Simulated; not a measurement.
# CH₃BF₂O₂: two torsions

Aim: map the energy of CH3BF2O2, SMILES OB(O)C(F)F over two coordinates, and find its wells, ridges and stiffness.

Program: an electronic-structure code. Level of theory: RKS PBE0-D4/def2-SVP. These are calculated values, not measurements.

**1. Starting geometry**

9 atoms, charge 0, spin multiplicity 1.

Atoms are counted from 1 here; the program's logs count them from 0.

Bond lengths: O1–B2 1.364 Å, O1–H7 0.978 Å, B2–O3 1.360 Å, B2–C4 1.610 Å, O3–H8 0.976 Å, C4–F5 1.394 Å, C4–F6 1.376 Å, C4–H9 1.116 Å. Angles: B2–O1–H7 109.5°, O1–B2–O3 122.1°, O1–B2–C4 119.3°, O3–B2–C4 118.6°, B2–O3–H8 111.7°, B2–C4–F5 108.0°, B2–C4–F6 110.0°, B2–C4–H9 116.1°, F5–C4–F6 107.6°, F5–C4–H9 107.1°, F6–C4–H9 107.8°.

As a file:

| atom | x (Å) | y (Å) | z (Å) |
| --- | --- | --- | --- |
| O1 | 1.1914 | -0.7500 | -0.8055 |
| B2 | 0.1560 | -0.5386 | 0.0574 |
| O3 | -0.2912 | -1.5072 | 0.9010 |
| C4 | -0.5620 | 0.9025 | 0.0885 |
| F5 | -0.1037 | 1.6364 | -1.0040 |
| F6 | -0.2016 | 1.5834 | 1.2280 |
| H7 | 1.3441 | 0.0576 | -1.3359 |
| H8 | 0.2320 | -2.3267 | 0.8193 |
| H9 | -1.6764 | 0.8962 | 0.0341 |

This geometry comes from a loose relaxation at PBE in a small basis, which is not shown.

**2. The minimum at this level**

input.yaml

```yaml
crystal:
  periodic: [false, false, false]
  atoms:
    - { symbol: O, position_ang: [1.1914, -0.749961, -0.805532] }
    - { symbol: B, position_ang: [0.15599, -0.538583, 0.057409] }
    - { symbol: O, position_ang: [-0.291238, -1.507199, 0.901006] }
    - { symbol: C, position_ang: [-0.562039, 0.902497, 0.088453] }
    - { symbol: F, position_ang: [-0.103655, 1.636425, -1.004012] }
    - { symbol: F, position_ang: [-0.201604, 1.583405, 1.228041] }
    - { symbol: H, position_ang: [1.344051, 0.057583, -1.335874] }
    - { symbol: H, position_ang: [0.232042, -2.32668, 0.819254] }
    - { symbol: H, position_ang: [-1.676447, 0.896213, 0.034055] }
basis:
  gaussian: { orbitals: def2-SVP }
hamiltonian:
  xc: pbe0
  dispersion: d4
output:
  forces: true
relax:
  f_tol: 0.003
  max_steps: 120
```

Run with:

```sh
$ dft run input.yaml --threads 1 --pin off --max-ram 2560MiB --backend cpu --events-out ev --progress --plain --runs-dir out
```

The log of the run:

```text
Warning: RAYON_NUM_THREADS=1 ignored (pool sized by the plan → 1); use --threads N
The last accepted step is kept in <dir> (removed where the run ends without a failure and the disk answers)
Engine: dft, aarch64-unknown-linux-gnu
Functional definition: PBE0
  parameter a = 0.25
  parameter kappa = 0.804
  parameter beta = 0.06672455060314922
  exchange = (1 - a)*pbe_x(kappa = kappa, mu = beta*pi^2/3) + a*exact_x
  correlation = pbe_c(beta = beta)
1056 factors; integrals over basis functions are off by at most 3.4e-4 eV
mean field evaluation 1: about -11266.9380 eV, gradient 5.8e1 eV
mean field evaluation 2: about -11262.2773 eV, gradient 7.8e1 eV
mean field evaluation 4: about -11272.5269 eV, gradient 1.3e0 eV
mean field evaluation 8: about -11272.5935 eV, gradient 6.1e-2 eV
mean field evaluation 16: about -11272.5935 eV, gradient 3.0e-5 eV
mean field -11272.59353973 eV, -414.2601717466 hartree, gradient 3.0e-5 eV, S^2 0.000000; 0 other end points of the search recorded, 0 dependent functions left out
the calculation of the forces begins
reference -11272.59355968 eV, -414.2601724800 hartree; 24, 24 occupied and 75, 75 virtual orbitals, 1056 factors
relax step   1: F+E_penalty+E_count = -11272.71346222 eV  Δ(F+E_penalty+E_count) = +0.000e0 eV  max|allowed force component| = 6.663e-1 eV/Å  Δτ_max = 0.0000 Å  (26 SCF iters, accepted)
these checks for a lower state are left out or cut short: starts, cluster_reference, orbital_swaps, neighbouring_geometries, increment
1056 factors; integrals over basis functions are off by at most 3.2e-4 eV
mean field -11272.62029341 eV, -414.2611549263 hartree, gradient 9.1e-6 eV, S^2 0.000000; 0 other end points of the search recorded, 0 dependent functions left out
the calculation of the forces begins
reference -11272.62031332 eV, -414.2611556582 hartree; 24, 24 occupied and 75, 75 virtual orbitals, 1056 factors
relax step   2: F+E_penalty+E_count = -11272.74050752 eV  Δ(F+E_penalty+E_count) = -2.705e-2 eV  max|allowed force component| = 3.034e-1 eV/Å  Δτ_max = 0.0147 Å  (30 SCF iters, accepted)
these checks for a lower state are left out or cut short: starts, cluster_reference, orbital_swaps, neighbouring_geometries, increment
1056 factors; integrals over basis functions are off by at most 3.2e-4 eV
mean field -11272.62449182 eV, -414.2613092150 hartree, gradient 9.0e-6 eV, S^2 0.000000; 0 other end points of the search recorded, 0 dependent functions left out
the calculation of the forces begins
reference -11272.62451170 eV, -414.2613099455 hartree; 24, 24 occupied and 75, 75 virtual orbitals, 1056 factors
relax step   3: F+E_penalty+E_count = -11272.74485936 eV  Δ(F+E_penalty+E_count) = -4.352e-3 eV  max|allowed force component| = 6.690e-2 eV/Å  Δτ_max = 0.0092 Å  (31 SCF iters, accepted)
these checks for a lower state are left out or cut short: starts, cluster_reference, orbital_swaps, neighbouring_geometries, increment
1056 factors; integrals over basis functions are off by at most 3.2e-4 eV
mean field evaluation 32: about -11272.5612 eV, gradient 2.2e-3 eV
mean field -11272.62491911 eV, -414.2613249177 hartree, gradient 9.0e-6 eV, S^2 0.000000; 0 other end points of the search recorded, 0 dependent functions left out
the calculation of the forces begins
reference -11272.62493898 eV, -414.2613256478 hartree; 24, 24 occupied and 75, 75 virtual orbitals, 1056 factors
relax step   4: F+E_penalty+E_count = -11272.74526278 eV  Δ(F+E_penalty+E_count) = -4.034e-4 eV  max|allowed force component| = 3.621e-2 eV/Å  Δτ_max = 0.0076 Å  (32 SCF iters, accepted)
these checks for a lower state are left out or cut short: starts, cluster_reference, orbital_swaps, neighbouring_geometries, increment
1056 factors; integrals over basis functions are off by at most 3.2e-4 eV
mean field -11272.62514151 eV, -414.2613330906 hartree, gradient 1.7e-5 eV, S^2 0.000000; 0 other end points of the search recorded, 0 dependent functions left out
the calculation of the forces begins
reference -11272.62516137 eV, -414.2613338207 hartree; 24, 24 occupied and 75, 75 virtual orbitals, 1056 factors
relax step   5: F+E_penalty+E_count = -11272.74546215 eV  Δ(F+E_penalty+E_count) = -1.994e-4 eV  max|allowed force component| = 1.600e-2 eV/Å  Δτ_max = 0.0041 Å  (23 SCF iters, accepted)
these checks for a lower state are left out or cut short: starts, cluster_reference, orbital_swaps, neighbouring_geometries, increment
1056 factors; integrals over basis functions are off by at most 3.2e-4 eV
mean field -11272.62528553 eV, -414.2613383833 hartree, gradient 1.2e-5 eV, S^2 0.000000; 0 other end points of the search recorded, 0 dependent functions left out
the calculation of the forces begins
reference -11272.62530539 eV, -414.2613391132 hartree; 24, 24 occupied and 75, 75 virtual orbitals, 1056 factors
relax step   6: F+E_penalty+E_count = -11272.74557798 eV  Δ(F+E_penalty+E_count) = -1.158e-4 eV  max|allowed force component| = 6.867e-3 eV/Å  Δτ_max = 0.0073 Å  (23 SCF iters, accepted)
these checks for a lower state are left out or cut short: starts, cluster_reference, orbital_swaps, neighbouring_geometries, increment
1056 factors; integrals over basis functions are off by at most 3.2e-4 eV
mean field -11272.62530938 eV, -414.2613392597 hartree, gradient 1.2e-5 eV, S^2 0.000000; 0 other end points of the search recorded, 0 dependent functions left out
the calculation of the forces begins
reference -11272.62532924 eV, -414.2613399896 hartree; 24, 24 occupied and 75, 75 virtual orbitals, 1056 factors
relax step   7: F+E_penalty+E_count = -11272.74560340 eV  Δ(F+E_penalty+E_count) = -2.542e-5 eV  max|allowed force component| = 7.422e-3 eV/Å  Δτ_max = 0.0051 Å  (23 SCF iters, accepted)
these checks for a lower state are left out or cut short: starts, cluster_reference, orbital_swaps, neighbouring_geometries, increment
1056 factors; integrals over basis functions are off by at most 3.2e-4 eV
mean field -11272.62532639 eV, -414.2613398851 hartree, gradient 2.6e-5 eV, S^2 0.000000; 0 other end points of the search recorded, 0 dependent functions left out
the calculation of the forces begins
reference -11272.62534625 eV, -414.2613406148 hartree; 24, 24 occupied and 75, 75 virtual orbitals, 1056 factors
relax step   8: F+E_penalty+E_count = -11272.74561910 eV  Δ(F+E_penalty+E_count) = -1.570e-5 eV  max|allowed force component| = 5.948e-3 eV/Å  Δτ_max = 0.0041 Å  (23 SCF iters, accepted)
these checks for a lower state are left out or cut short: starts, cluster_reference, orbital_swaps, neighbouring_geometries, increment
1056 factors; integrals over basis functions are off by at most 3.2e-4 eV
mean field evaluation 64: about -11272.6253 eV, gradient 6.7e-4 eV
mean field -11272.62534155 eV, -414.2613404422 hartree, gradient 1.6e-5 eV, S^2 0.000000; 0 other end points of the search recorded, 0 dependent functions left out
the calculation of the forces begins
reference -11272.62536140 eV, -414.2613411717 hartree; 24, 24 occupied and 75, 75 virtual orbitals, 1056 factors
relax step   9: F+E_penalty+E_count = -11272.74563359 eV  Δ(F+E_penalty+E_count) = -1.449e-5 eV  max|allowed force component| = 4.925e-3 eV/Å  Δτ_max = 0.0067 Å  (22 SCF iters, accepted)
these checks for a lower state are left out or cut short: starts, cluster_reference, orbital_swaps, neighbouring_geometries, increment
1056 factors; integrals over basis functions are off by at most 3.2e-4 eV
mean field -11272.62535002 eV, -414.2613407532 hartree, gradient 2.3e-5 eV, S^2 0.000000; 0 other end points of the search recorded, 0 dependent functions left out
the calculation of the forces begins
reference -11272.62536986 eV, -414.2613414825 hartree; 24, 24 occupied and 75, 75 virtual orbitals, 1056 factors
relax step  10: F+E_penalty+E_count = -11272.74563807 eV  Δ(F+E_penalty+E_count) = -4.484e-6 eV  max|allowed force component| = 4.471e-3 eV/Å  Δτ_max = 0.0033 Å  (23 SCF iters, accepted)
these checks for a lower state are left out or cut short: starts, cluster_reference, orbital_swaps, neighbouring_geometries, increment
1056 factors; integrals over basis functions are off by at most 3.2e-4 eV
mean field -11272.62535027 eV, -414.2613407627 hartree, gradient 4.0e-5 eV, S^2 0.000000; 0 other end points of the search recorded, 0 dependent functions left out
the calculation of the forces begins
reference -11272.62537012 eV, -414.2613414920 hartree; 24, 24 occupied and 75, 75 virtual orbitals, 1056 factors
relax step  11: F+E_penalty+E_count = -11272.74563885 eV  Δ(F+E_penalty+E_count) = -7.721e-7 eV  max|allowed force component| = 1.205e-3 eV/Å  Δτ_max = 0.0008 Å  (20 SCF iters, accepted)
1056 factors; integrals over basis functions are off by at most 3.2e-4 eV
mean field -11272.62535027 eV, -414.2613407627 hartree, gradient 4.0e-5 eV, S^2 0.000000; 1 other end points of the search recorded, 0 dependent functions left out
the calculation of the forces begins
reference -11272.62537012 eV, -414.2613414920 hartree; 24, 24 occupied and 75, 75 virtual orbitals, 1056 factors
Total energy: -11272.74565869 eV, -414.2657620154 hartree
Atom 0 at     1.170517    -0.751209    -0.815465 Å, force    -0.000810     0.000106    -0.000327 eV/Å
Atom 1 at     0.158849    -0.532613     0.054827 Å, force     0.000278    -0.000018     0.001205 eV/Å
Atom 2 at    -0.276789    -1.487937     0.900856 Å, force     0.000220    -0.000070    -0.000458 eV/Å
Atom 3 at    -0.556522     0.903526     0.089901 Å, force     0.001051    -0.000135    -0.000276 eV/Å
Atom 4 at    -0.092908     1.643942    -0.969180 Å, force    -0.000603     0.000624    -0.000062 eV/Å
Atom 5 at    -0.226759     1.566473     1.228055 Å, force    -0.000449    -0.000431    -0.000766 eV/Å
Atom 6 at     1.341083     0.034825    -1.349883 Å, force     0.000325     0.000046     0.000294 eV/Å
Atom 7 at     0.230147    -2.304670     0.825550 Å, force    -0.000106    -0.000422     0.000247 eV/Å
Atom 8 at    -1.659119     0.881363     0.018140 Å, force     0.000094     0.000298     0.000143 eV/Å
Dipole moment:     0.026682    -0.312995    -0.214300 e Å
```

Run time: 52 s. Hardware: 1 thread of Arm Neoverse V2, shared host; peak memory 0.2 GiB.

Step by step:

```
step  energy from step 1 (eV)  largest force component (eV/Å)
   1                   0.0000                          0.6663
   2                  -0.0270                          0.3034
   3                  -0.0314                          0.0669
   4                  -0.0318                          0.0362
   5                  -0.0320                          0.0160
   6                  -0.0321                          0.0069
   7                  -0.0321                          0.0074
   8                  -0.0322                          0.0059
   9                  -0.0322                          0.0049
  10                  -0.0322                          0.0045
  11                  -0.0322                          0.0012
```

Close pairs (by a distance rule), those that changed most:

```csv
bond,before (Å),after (Å),change (Å)
C4–F5,1.394,1.373,-0.021
C4–F6,1.376,1.358,-0.018
O1–H7,0.978,0.966,-0.012
O1–B2,1.364,1.352,-0.012
B2–O3,1.360,1.348,-0.012
O3–H8,0.976,0.964,-0.012
C4–H9,1.116,1.105,-0.011
B2–C4,1.610,1.605,-0.006
```

**3. Setting up the map**

The axes are (1) dihedral H7–O1–B2–C4: 10 values from −180 to 144 °, periodic; (2) dihedral C4–B2–O3–H8: 10 values from −180 to 144 °, periodic.

Nothing else is relaxed (all other coordinates rigid). Energies count from the relaxed molecule at the same level. Points are written as (first, second).

Of the runs on the grid, 3 are shown in the steps below; the others differ only in the two coordinates.

[end of part 1 of 2]
